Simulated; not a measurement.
# Nb2WCl3: what a guessed cell relaxes into, part 4 of 4

Aim: relax a trial structure of Nb2WCl3 and see where it ends.

DFT PBE, scalar-relativistic, plane waves, PAW. Earlier steps stand in the parts before.

### Step 5. Full relaxation

The end of the coarse run is made exact in the group found at a tolerance of 0.06 Å and reduced to its primitive cell.

The input, input.yaml:

```yaml
crystal:
  lattice:
    - [5.2809229724, 0.0, 0.0]
    - [-2.6404614862, 4.5734134495, 0.0]
    - [0.0, 0.0, 4.6698045908]
  atoms:
    - { symbol: Nb, position: [0.3333333333, 0.6666666667, 0.0] }
    - { symbol: Nb, position: [0.6666666667, 0.3333333333, 0.0] }
    - { symbol: W, position: [0.0, 0.0, 0.0] }
    - { symbol: Cl, position: [0.3333333333, 0.6666666667, 0.5] }
    - { symbol: Cl, position: [0.6666666667, 0.3333333333, 0.5] }
    - { symbol: Cl, position: [0.0, 0.0, 0.5] }
basis:
  ecutwfc: 420
kpoints:
  mp_grid: { grid: [12, 12, 8] }
hamiltonian:
  xc: pbe
scf:
  occupations: { method: gaussian, width: 0.1 }
output:
  forces: true
  stress: true
  eigenvalues: true
  write_density: true
  write_potential: true
  elf: true
  volumetric_format: npy
relax:
  adjacent_minimum: "off"
  f_tol: 0.01
  max_steps: 80
  cell: { stress_tol: 0.05 }
```

Launch:

```sh
dft run input.yaml --threads 1 --pin off --max-ram 2560MiB --backend cpu --events-out ev --progress --plain --runs-dir out
```

The program printed:

```text
Warning: RAYON_NUM_THREADS=1 ignored (pool sized by the plan → 1); use --threads N
Engine: dft, aarch64-unknown-linux-gnu
Pseudopotentials: kind: paw
Pseudopotential: Nb, paw, valence charge 13, recommended cutoff 420 eV (normal), Nb.paw
Pseudopotential: W, paw, valence charge 14, recommended cutoff 420 eV (normal), W.paw
Pseudopotential: Cl, paw, valence charge 7, recommended cutoff 420 eV (normal), Cl.paw
Functional definition: PBE
  parameter kappa = 0.804
  parameter beta = 0.06672455060314922
  exchange = pbe_x(kappa = kappa, mu = beta*pi^2/3)
  correlation = pbe_c(beta = beta)
Crystal: 6 atoms, lattice volume = 112.784 Å³
Basis set: ecut = 420 eV, 2217 PW (Γ), exchange–correlation on 72×72×64 points (8 copies of the dense FFT grid, shifted against one another)
Bands: 37, of which v1, the nominal top of the filled ones, is band 31 counted from 1 (30 counted from 0)
Symmetry: 24 space group operations
Space group: P6/mmm (ITA 191), of the structure as read, at distance tolerance 4.8e-5 Å
k-points: 95 of 1152
Non-local potential: Nb, projectors of the file, l = 0: 3, l = 1: 2, l = 2: 2, l = 3: 1
Non-local potential: W, projectors of the file, l = 0: 3, l = 1: 2, l = 2: 2, l = 3: 1
Non-local potential: Cl, projectors of the file, l = 0: 2, l = 1: 2, l = 2: 2
PAW form: soft (Blöchl's): semilocal exchange-correlation on the pseudo side does not see the compensation charge
PAW one-centre angular grid: Nb, 590 points (default); XC on 64 Gauss nodes
PAW one-centre angular grid: W, 590 points (default); XC on 64 Gauss nodes
PAW one-centre angular grid: Cl, 110 points (default); XC on 64 Gauss nodes
Initial density: superposition of atomic densities (neutral atoms: chi_scale 0, normalization atom), corrected by the library's trained network
Initial wavefunctions: pseudopotential atomic-orbital guess
Functional: x = pbe(κ = 0.804, μ = 0.2195149727645171), c = pbe(β = 0.06672455060314922)
SCF iter   1: F=—  HF=-22727.265985 eV  |F-HF|=—  |Δ(HF+E_count)|=         —  Δρ=8.89e-3  dr2=1.46e-1  ethr=1.77e-3  ⟨swp⟩=5.4  Hψ=13997  notcnv=0
preconditioner: auto → Kerker (q_TF=auto, 2.463 Å⁻¹)  [metal: Δε(μ)=0.013 eV  Ē_g=7.159 eV  σ=0.100 eV  W_gap=0.08  n_scr=26 (ndim 8)  ℏωp=21.3 eV  f_vac=0.000  D(μ)=3.84/eV (n_scr^D=26)]
SCF iter   2: F=—  HF=-22727.247238 eV  |F-HF|=—  |Δ(HF+E_count)|=   1.87e-2  Δρ=4.54e-3  dr2=3.85e-2  ethr=2.39e-4  ⟨swp⟩=1.0  Hψ=4277  notcnv=0
SCF iter   3: F=—  HF=-22727.241324 eV  |F-HF|=—  |Δ(HF+E_count)|=   5.91e-3  Δρ=8.00e-4  dr2=1.06e-3  ethr=6.31e-5  ⟨swp⟩=2.6  Hψ=5678  notcnv=0
SCF iter   4: F=—  HF=-22727.241190 eV  |F-HF|=—  |Δ(HF+E_count)|=   1.34e-4  Δρ=1.54e-4  dr2=3.17e-5  ethr=1.74e-6  ⟨swp⟩=2.0  Hψ=4811  notcnv=0
SCF iter   5: F=—  HF=-22727.241495 eV  |F-HF|=—  |Δ(HF+E_count)|=   3.05e-4  Δρ=3.72e-5  dr2=2.44e-6  ethr=5.20e-8  ⟨swp⟩=2.0  Hψ=5196  notcnv=0  defer=3
SCF iter   6: F=—  HF=-22727.241495 eV  |F-HF|=—  |Δ(HF+E_count)|=   1.10e-7  Δρ=1.02e-5  dr2=1.45e-7  ethr=4.00e-9  ⟨swp⟩=2.0  Hψ=4845  notcnv=0  defer=3
SCF iter   7: F=-22727.241495 eV  HF=-22727.241495 eV  |F-HF|=1.13e-10  |Δ(HF+E_count)|=   5.81e-8  Δρ=2.22e-6  dr2=8.21e-9  ethr=1.64e-10  ⟨swp⟩=11.1  Hψ=22512  notcnv=0
the search or the solves at the SCF's close seem to have found levels that the self-consistency loop had missed (the run counts 1). By its estimate they hold under 1e-12 electrons; where the run keeps them, the occupations were computed again with them
SCF 1 converged in 7 iterations: F = -22727.241495 eV  dr2 = 8.21e-9
relax step   1: F+E_penalty+E_count = -22727.24149493 eV  Δ(F+E_penalty+E_count) = +0.000e0 eV  max|allowed force component| = 1.932e-17 eV/Å  Δτ_max = 0.0000 Å  P = -0.044 GPa  Ω = 112.784 Å³  (7 SCF iters, dr2 threshold 1.00e-7 eV, accepted)
Crystal: 6 atoms, lattice volume = 109.918 Å³
Basis set: ecut = 420 eV, 2121 PW (Γ), exchange–correlation on 72×72×64 points (8 copies of the dense FFT grid, shifted against one another)
Initial density: handed on by an earlier stage of this run
Initial wavefunctions: those handed on with the density
iter 1 solved again at ethr=2.64e-5 eV; its pass at ethr=3.10e-3 eV (dr2=1.61e-2 eV) is discarded
SCF iter   1: F=—  HF=-22727.228440 eV  |F-HF|=—  |Δ(HF+E_count)|=         —  Δρ=2.18e-3  dr2=1.64e-2  ethr=2.64e-5  ⟨swp⟩=1.0  Hψ=17325  notcnv=0
preconditioner: auto → Kerker (q_TF=auto, 2.473 Å⁻¹)  [metal: Δε(μ)=0.008 eV  Ē_g=7.201 eV  σ=0.100 eV  W_gap=0.05  n_scr=26 (ndim 8)  ℏωp=21.5 eV  f_vac=0.000  D(μ)=3.58/eV (n_scr^D=26)]
SCF iter   2: F=—  HF=-22727.226210 eV  |F-HF|=—  |Δ(HF+E_count)|=   2.23e-3  Δρ=1.39e-3  dr2=7.59e-3  ethr=2.64e-5  ⟨swp⟩=1.0  Hψ=3515  notcnv=0
SCF iter   3: F=—  HF=-22727.224029 eV  |F-HF|=—  |Δ(HF+E_count)|=   2.18e-3  Δρ=3.53e-4  dr2=3.81e-4  ethr=1.24e-5  ⟨swp⟩=2.0  Hψ=4600  notcnv=0
SCF iter   4: F=—  HF=-22727.224271 eV  |F-HF|=—  |Δ(HF+E_count)|=   2.41e-4  Δρ=1.03e-4  dr2=1.18e-5  ethr=6.25e-7  ⟨swp⟩=2.1  Hψ=4909  notcnv=0
SCF iter   5: F=—  HF=-22727.224272 eV  |F-HF|=—  |Δ(HF+E_count)|=   1.29e-6  Δρ=2.59e-5  dr2=8.74e-7  ethr=1.93e-8  ⟨swp⟩=2.0  Hψ=4827  notcnv=0
SCF iter   6: F=-22727.224272 eV  HF=-22727.224272 eV  |F-HF|=7.07e-9  |Δ(HF+E_count)|=   2.58e-7  Δρ=5.72e-6  dr2=3.01e-8  ethr=9.84e-10  ⟨swp⟩=9.5  Hψ=23595  notcnv=0
the search or the solves at the SCF's close seem to have found levels that the self-consistency loop had missed (the run counts 1). By its estimate they hold under 1e-12 electrons; where the run keeps them, the occupations were computed again with them
SCF 2 converged in 6 iterations: F = -22727.224272 eV  dr2 = 3.01e-8
relax step   2: F+E_penalty+E_count = -22727.22427221 eV  Δ(F+E_penalty+E_count) = +1.722e-2 eV  max|allowed force component| = 3.089e-17 eV/Å  Δτ_max = 0.0000 Å  P = +2.170 GPa  Ω = 109.918 Å³  energy of the carried Pulay correction = +2.784e-4 eV  (6 SCF iters, dr2 threshold 6.00e-7 eV, rejected (line search))
Crystal: 6 atoms, lattice volume = 112.298 Å³
Basis set: ecut = 420 eV, 2193 PW (Γ), exchange–correlation on 72×72×64 points (8 copies of the dense FFT grid, shifted against one another)
iter 1 solved again at ethr=1.96e-5 eV; its pass at ethr=3.10e-3 eV (dr2=1.20e-2 eV) is discarded
SCF iter   1: F=—  HF=-22727.249032 eV  |F-HF|=—  |Δ(HF+E_count)|=         —  Δρ=1.74e-3  dr2=1.22e-2  ethr=1.96e-5  ⟨swp⟩=1.1  Hψ=16760  notcnv=0
preconditioner: auto → Kerker (q_TF=auto, 2.464 Å⁻¹)  [metal: Δε(μ)=0.002 eV  Ē_g=7.239 eV  σ=0.100 eV  W_gap=0.01  n_scr=26 (ndim 8)  ℏωp=21.3 eV  f_vac=0.000  D(μ)=3.69/eV (n_scr^D=26)]
SCF iter   2: F=—  HF=-22727.247412 eV  |F-HF|=—  |Δ(HF+E_count)|=   1.62e-3  Δρ=1.11e-3  dr2=5.59e-3  ethr=1.96e-5  ⟨swp⟩=1.0  Hψ=3515  notcnv=0
SCF iter   3: F=—  HF=-22727.245837 eV  |F-HF|=—  |Δ(HF+E_count)|=   1.57e-3  Δρ=3.06e-4  dr2=2.87e-4  ethr=9.17e-6  ⟨swp⟩=2.0  Hψ=4664  notcnv=0
SCF iter   4: F=—  HF=-22727.245771 eV  |F-HF|=—  |Δ(HF+E_count)|=   6.56e-5  Δρ=8.19e-5  dr2=7.05e-6  ethr=4.70e-7  ⟨swp⟩=2.0  Hψ=4894  notcnv=0
SCF iter   5: F=—  HF=-22727.246102 eV  |F-HF|=—  |Δ(HF+E_count)|=   3.31e-4  Δρ=2.13e-5  dr2=5.86e-7  ethr=1.16e-8  ⟨swp⟩=2.0  Hψ=5907  notcnv=0
SCF iter   6: F=—  HF=-22727.246098 eV  |F-HF|=—  |Δ(HF+E_count)|=   3.86e-6  Δρ=4.68e-6  dr2=1.97e-8  ethr=9.61e-10  ⟨swp⟩=2.0  Hψ=5136  notcnv=0
SCF iter   7: F=—  HF=-22727.246098 eV  |F-HF|=—  |Δ(HF+E_count)|=   8.95e-9  Δρ=8.64e-7  dr2=6.74e-10  ethr=3.22e-11  ⟨swp⟩=2.0  Hψ=5024  notcnv=0
SCF iter   8: F=-22727.246098 eV  HF=-22727.246098 eV  |F-HF|=7.28e-12  |Δ(HF+E_count)|=  3.86e-10  Δρ=2.03e-7  dr2=4.28e-11  ethr=1.00e-12  ⟨swp⟩=6.5  Hψ=16702  notcnv=0
the search or the solves at the SCF's close seem to have found levels that the self-consistency loop had missed (the run counts 1). By its estimate they hold under 1e-12 electrons; where the run keeps them, the occupations were computed again with them
SCF 3 converged in 8 iterations: F = -22727.246098 eV  dr2 = 4.28e-11
relax step   3: F+E_penalty+E_count = -22727.24609813 eV  Δ(F+E_penalty+E_count) = -4.603e-3 eV  max|allowed force component| = 3.715e-17 eV/Å  Δτ_max = 0.0000 Å  P = +0.081 GPa  Ω = 112.298 Å³  energy of the carried Pulay correction = +3.355e-5 eV  (8 SCF iters, accepted)
[... 12 lines left out ...]
relax step   4: F+E_penalty+E_count = -22727.24614239 eV  Δ(F+E_penalty+E_count) = -4.426e-5 eV  max|allowed force component| = 1.715e-17 eV/Å  Δτ_max = 0.0000 Å  P = +0.012 GPa  Ω = 112.331 Å³  energy of the carried Pulay correction = +2.761e-5 eV  (6 SCF iters, dr2 threshold 1.86e-7 eV, accepted)
Initial wavefunctions: pseudopotential atomic-orbital guess (no wavefunctions were taken with the density)
iter 1 solved again at ethr=3.28e-9 eV; its pass at ethr=3.10e-3 eV (dr2=2.00e-6 eV) is discarded
SCF iter   1: F=—  HF=-22727.245796 eV  |F-HF|=—  |Δ(HF+E_count)|=         —  Δρ=1.54e-5  dr2=4.10e-8  ethr=3.28e-9  ⟨swp⟩=4.0  Hψ=25868  notcnv=0
preconditioner: auto → Kerker (q_TF=auto, 2.464 Å⁻¹)  [metal: Δε(μ)=0.017 eV  Ē_g=7.196 eV  σ=0.100 eV  W_gap=0.09  n_scr=26 (ndim 8)  ℏωp=21.3 eV  f_vac=0.000  D(μ)=3.68/eV (n_scr^D=26)]
SCF iter   2: F=—  HF=-22727.246117 eV  |F-HF|=—  |Δ(HF+E_count)|=   3.21e-4  Δρ=7.49e-6  dr2=8.37e-9  ethr=6.72e-11  ⟨swp⟩=3.1  Hψ=7566  notcnv=0
SCF iter   3: F=—  HF=-22727.246117 eV  |F-HF|=—  |Δ(HF+E_count)|=   1.24e-7  Δρ=4.49e-6  dr2=3.17e-9  ethr=1.37e-11  ⟨swp⟩=1.0  Hψ=3515  notcnv=0
SCF iter   4: F=—  HF=-22727.246117 eV  |F-HF|=—  |Δ(HF+E_count)|=   6.45e-8  Δρ=2.94e-7  dr2=6.98e-11  ethr=5.19e-12  ⟨swp⟩=2.6  Hψ=5829  notcnv=0
iter 5 did not close the SCF: its close was put off for the readings that it lacked (scf_convergence_deferred on its scf_iter line)
SCF iter   5: F=-22727.246117 eV  HF=-22727.246117 eV  |F-HF|=0.00e0  |Δ(HF+E_count)|=    0.00e0  Δρ=1.52e-7  dr2=1.86e-11  ethr=1.00e-12  ⟨swp⟩=1.0  Hψ=3515  notcnv=0
iter 6 did not close the SCF: its close was put off for the readings that it lacked (scf_convergence_deferred on its scf_iter line)
SCF iter   6: F=-22727.246117 eV  HF=-22727.246117 eV  |F-HF|=7.28e-12  |Δ(HF+E_count)|=    0.00e0  Δρ=5.86e-8  dr2=3.31e-12  ethr=1.00e-12  ⟨swp⟩=1.0  Hψ=3515  notcnv=0
iter 7 did not close the SCF: its close was put off for the readings that it lacked (scf_convergence_deferred on its scf_iter line)
SCF iter   7: F=-22727.246117 eV  HF=-22727.246117 eV  |F-HF|=3.64e-12  |Δ(HF+E_count)|=  3.64e-12  Δρ=1.58e-8  dr2=1.25e-13  ethr=1.00e-12  ⟨swp⟩=1.0  Hψ=3515  notcnv=0
iter 8 did not close the SCF: its close was put off for the readings that it lacked (scf_convergence_deferred on its scf_iter line)
SCF iter   8: F=-22727.246117 eV  HF=-22727.246117 eV  |F-HF|=7.28e-12  |Δ(HF+E_count)|=    0.00e0  Δρ=3.93e-9  dr2=1.16e-14  ethr=1.00e-12  ⟨swp⟩=1.0  Hψ=3515  notcnv=0
SCF iter   9: F=-22727.246117 eV  HF=-22727.246117 eV  |F-HF|=3.64e-12  |Δ(HF+E_count)|=  7.28e-12  Δρ=1.03e-9  dr2=4.63e-16  ethr=1.00e-12  ⟨swp⟩=2.8  Hψ=10139  notcnv=0
SCF 5 converged in 9 iterations: F = -22727.246117 eV  dr2 = 4.63e-16
relax step   5: F+E_penalty+E_count = -22727.24611715 eV  Δ(F+E_penalty+E_count) = +2.524e-5 eV  max|allowed force component| = 1.393e-17 eV/Å  Δτ_max = 0.0000 Å  P = +0.012 GPa  Ω = 112.331 Å³  stress off target by 2.26e-2 GPa  SCF on the basis re-selected at this cell (its energy is not comparable with the rows above)  (9 SCF iters)
basis re-selected at this cell: Δ(F+E_penalty+E_count) = +2.524e-5 eV, ΔP = -0.000 GPa vs the last step (what re-selecting the basis moved, of the pressure what is left beyond the Pulay correction that the steps carried, after the strain that the cell walked since its last selection, with what the two solves' SCF thresholds leave and, on support functions, any second-order correction that the steps lacked; it is no measure of the basis error at this ecutwfc). This SCF's stress stands 2.26e-2 GPa from its target on what of the cell is left free (relax.cell.stress_tol is 5.00e-2 GPa) and its largest allowed force component is 1.39e-17 eV/Å (relax.f_tol is 1.00e-2 eV/Å): within both
SCF converged after 9 iterations
Free energy (F): -22727.246117 eV
Harris-Foulkes:  -22727.246117 eV  (|F-HF|=3.64e-12)
Internal energy: -22727.227703 eV  (E = F + TS)
E sigma→0 (E₀):  -22727.236910 eV
Entropy (-TS):   -0.018414 eV (-3.069 meV/atom)
Fermi energy:    12.720270 eV
--- Per-component energies (eV) ---
  E_band       = -422.895183
  E_kinetic    = 1719.374977
  E_local      = -3256.841206  (includes V_loc(G=0)·N_el)
  E_nonlocal   = 328.077290
  E_hartree    = 1071.489246
  E_xc         = -935.398356
  E_vxc        = -1025.951813  (∫ρ·V_xc dr)
  E_paw        = -16687.235516  (= ΣΔE_a)
  E_vpaw       = -330.533137  (= ΣTr[D̂ρ^β])
  E_aug_tail   = 0.000214  (compensation charges beyond the density's cutoff)
  E_ewald      = -4966.694352
  E_smearing   = -0.018414  (= −TS)
  E_closure    = 0.000000  (closes the sum)
  Σ components = -22727.246117   (vs F -22727.246117, Δ=0.00e0)
--- Forces (eV/Å), atoms counted from 1 ---
  atom   1  Nb     0.00000000     0.00000000     0.00000000
  atom   2  Nb    -0.00000000    -0.00000000     0.00000000
  atom   3  W     -0.00000000     0.00000000     0.00000000
  atom   4  Cl     0.00000000    -0.00000000     0.00000000
  atom   5  Cl     0.00000000     0.00000000     0.00000000
  atom   6  Cl     0.00000000     0.00000000     0.00000000
  max |Σ_I F_I| component: 2.89e-19 eV/Å
--- Stress (GPa, compression-positive) ---
        0.006994       0.000000       0.000000
       -0.000000       0.006994       0.000000
        0.000000       0.000000       0.022565
  P = ⅓ Tr σ = 0.0122 GPa (0.122 kbar)
--- Band table (eV; the first three rows and the last of 95) ---
  k-point 0: bands = ["-61.5669", "-42.6214", "-42.5466", "-26.2331", "-25.5745", "-25.5745", "-19.0722", "-18.9888", "-18.6768", "-18.6768", "-18.3267", "-18.3267", "-5.4100", "-4.0088", "-3.7986", "6.3985", "6.7517", "6.7517", "6.8779", "6.8779", "7.7874", "8.1164", "8.1267", "10.5593", "10.5593", "11.1387", "11.1387", "11.5022", "11.5022", "12.3221", "12.3221", "12.4543", "12.4543", "12.8481", "12.8481", "13.6490", "14.3032"]
  k-point 1: bands = ["-61.5669", "-42.6213", "-42.5466", "-26.2346", "-25.5744", "-25.5744", "-19.0781", "-18.9938", "-18.6767", "-18.6767", "-18.3266", "-18.3266", "-5.3368", "-3.9356", "-3.7223", "5.9291", "6.6720", "6.6720", "6.8012", "6.8012", "7.3201", "7.6676", "8.1990", "10.4674", "10.4674", "11.2969", "11.2969", "11.6059", "11.6059", "12.4411", "12.4411", "12.5250", "12.5250", "12.8627", "12.8627", "14.3288", "14.5046"]
  k-point 2: bands = ["-61.5669", "-42.6211", "-42.5464", "-26.2383", "-25.5743", "-25.5743", "-19.0922", "-19.0059", "-18.6763", "-18.6763", "-18.3264", "-18.3264", "-5.1518", "-3.7497", "-3.5290", "5.0119", "6.3927", "6.4978", "6.4978", "6.6322", "6.6322", "6.7618", "8.2918", "10.2731", "10.2731", "11.6057", "11.6057", "11.7590", "11.7590", "12.7507", "12.7507", "12.7901", "12.7901", "13.0035", "13.0035", "14.9861", "14.9861"]
  k-point 94: bands = ["-61.5668", "-42.5838", "-42.5838", "-26.2433", "-25.5729", "-25.5729", "-19.0677", "-19.0677", "-18.7188", "-18.4997", "-18.4997", "-18.2885", "-4.1822", "-3.8069", "-3.8069", "4.4317", "5.2354", "5.2354", "6.1748", "6.1748", "6.2756", "9.1512", "9.1512", "9.2753", "9.6847", "10.0628", "10.0628", "12.6131", "12.6131", "12.6327", "13.2617", "13.2617", "13.5056", "15.1630", "15.1630", "15.3174", "15.3174"]
--- Relaxed structure (4 steps of the walk, 3 accepted, 1 SCFs on fresh bases) ---
  F+E_penalty+E_count = -22727.24611715 eV   max|allowed force component| = 1.393e-17 eV/Å   (the final SCF, on the basis selected at the relaxed cell)
  cell:  # Å, volume = 112.3313 Å³
    - [5.261300557903, 0.0, 0.0]
    - [-2.6306502789515, 4.5564199400892385, 0.0]
    - [0.0, 0.0, 4.685800913651301]
  atoms:
    - { symbol: Nb, position: [0.33333333333333326, 0.6666666666666665, 0.0] }
    - { symbol: Nb, position: [0.6666666666666666, 0.33333333333333326, 0.0] }
    - { symbol: W, position: [2.439422525090635e-36, -3.3996208999056605e-36, 0.0] }
    - { symbol: Cl, position: [0.33333333333333326, 0.6666666666666665, 0.5] }
    - { symbol: Cl, position: [0.6666666666666666, 0.33333333333333326, 0.5] }
    - { symbol: Cl, position: [-2.604366148234523e-36, -1.4256474741539868e-36, 0.5] }
```

Wall time 4 min (1 thread of Arm Neoverse N1, shared host); peak memory 0.58 GiB.

The steps of the relaxation:

| step | energy from step 1 (eV/cell) | largest force component (eV/Å) | pressure (GPa) | volume (Å³) |
| --- | --- | --- | --- | --- |
| 1 | 0.0000 | 0.0000 | -0.04 | 112.78 |
| 2 | 0.0172 | 0.0000 | 2.17 | 109.92 |
| 3 | -0.0046 | 0.0000 | 0.08 | 112.30 |
| 4 | -0.0046 | 0.0000 | 0.01 | 112.33 |
| 5 | -0.0046 | 0.0000 | 0.01 | 112.33 |

Step 1 is the start. Step 5 repeats the geometry before it on a plane-wave basis chosen anew for that cell, so its energy need not be comparable with the rows above. Step 2 was tried and not accepted.

|  | before | after | change |
| --- | --- | --- | --- |
| a (Å) | 5.281 | 5.261 | -0.4 % |
| b (Å) | 5.281 | 5.261 | -0.4 % |
| c (Å) | 4.670 | 4.686 | +0.3 % |
| volume (Å³/atom) | 18.80 | 18.72 | -0.4 % |
| shortest distance (Å) | 2.335 | 2.343 | +0.3 % |
| space group (0.01 Å) | P6/mmm | P6/mmm | same |

The run keeps the 24 symmetry operations of the start, so it could not have lowered the symmetry.

Density in a lattice plane of the grid's cell (edges 5.26 and 5.26 Å, at 0.000 of the third edge), which holds Nb and W.

Ten even steps from ' ' (0.23 e/Å³) to '@' (5.13 e/Å³):
```
@@@@**--                              ..--##@@@@
%%++::..                              ..--**@@@@
--..            ....::::..            ..::==++==
            ..::==****==::..            ........
          ..--**@@@@@@**--..                    
        ..--##@@@@@@@@**--                      
        ::**@@@@%%@@%%==..                      
      ..--##@@@@@@%%==..                        
      ..--++####**--..                          
        ..------::..          ..::------..      
                            ..--**####++--..    
                          ..==%%@@@@@@##--..    
                        ..==%%@@%%@@@@**::      
                        --**@@@@@@@@##--..      
                      ..--**@@@@@@**--..        
  ........            ..::==****==::..          
--==++==::..            ..::::....            ..
%%@@@@**--..                              ..::++
@@@@@@##--..                              --**@@
**%%@@**::                              ::**@@%%
```
Columns run along the first of these edges and rows up along the second, over one cell in 24 and 20 even steps from the bottom left corner. Atoms in the plane (fractional): Nb at (0.33, 0.67), Nb at (0.67, 0.33), W at (0.00, 1.00).

ELF in the same plane.

Ten even steps from ' ' (0.00) to '@' (0.75):
```
--##%%**====****++====----====****++====##@@##--
%%%%**====++++==----====------++**++==++##@@%%%%
##++====++==----++**####++==--==++++====**%%%%%%
====++++==--++##@@@@@@@@%%++--==++++======++++++
++**++==--++%%@@%%%%@@@@%%++--==****++==========
##**++--++%%@@##----%%@@%%==--++##****++++++++**
**++====##@@%%==..++@@@@**--==******++++++++++**
++==--++%%@@%%**##@@@@**====++++====--------==++
==----++%%@@@@@@@@%%**----====----========----==
==----==**%%%%%%**++----==----++**%%%%%%**==----
====----========----====----**%%@@@@@@@@%%++----
++++==--------====++++====**@@@@##**%%@@%%++--==
****++++++++++******==--**@@@@++..==%%@@##====++
##**++++++++****##++--==%%@@%%----##@@%%++--++**
++==========++****==--++%%@@@@%%%%@@%%++--==++**
==++++++======++++==--++%%@@@@@@@@##++--==++++==
##%%%%%%**====++++==--==++####**++----==++====++
%%%%%%@@##++==++**++------====----==++++====**%%
----##@@##====++****====----====++****====**%%##
  ::##%%**==++**##**++======++**##**++==**%%##::
```
Columns run along the first of these edges and rows up along the second, over one cell in 24 and 20 even steps from the bottom left corner. Atoms in the plane (fractional): Nb at (0.33, 0.67), Nb at (0.67, 0.33), W at (0.00, 1.00).

Both are smooth fields of the valence electrons: close to the nuclei they are not physical.

The highest ELF values outside the cores: 0.87 in the shell around Cl, 0.8 Å from Cl; 0.54 between the atoms, 1.8 Å from Nb.

### Step 6. What came out

The summary covers parts 1 to 4. Changes of volume or cell count from the first structure of part 1.

| quantity | value |
| --- | --- |
| symmetry at the end (tolerance 0.05 Å) | space group P6/mmm (No. 191) |
| conventional cell | a = 5.261 Å, b = 5.261 Å, c = 4.686 Å, α = 90.00°, β = 90.00°, γ = 120.00° |
| volume | 18.72 Å³/atom |
| energy over the elements (uncorrected; H, N, O, F and Cl as molecules) | +0.08 eV/atom |
| gap on the mesh | none (metal) |

In words: The symmetry goes from space group P-3m1 (No. 164) to space group P6/mmm (No. 191), and the volume per atom grows by 0.9 % from the first guess. The formation energy is positive, so the separate elements lie lower. No finished test with a distortion of lower symmetry is shown, so the end may be a saddle point. Spin-orbit coupling is left out for W. Some metallic runs here have no spin polarisation while others do; where cell and settings agree, the difference is what magnetism gains. Other magnetic orders were not searched.
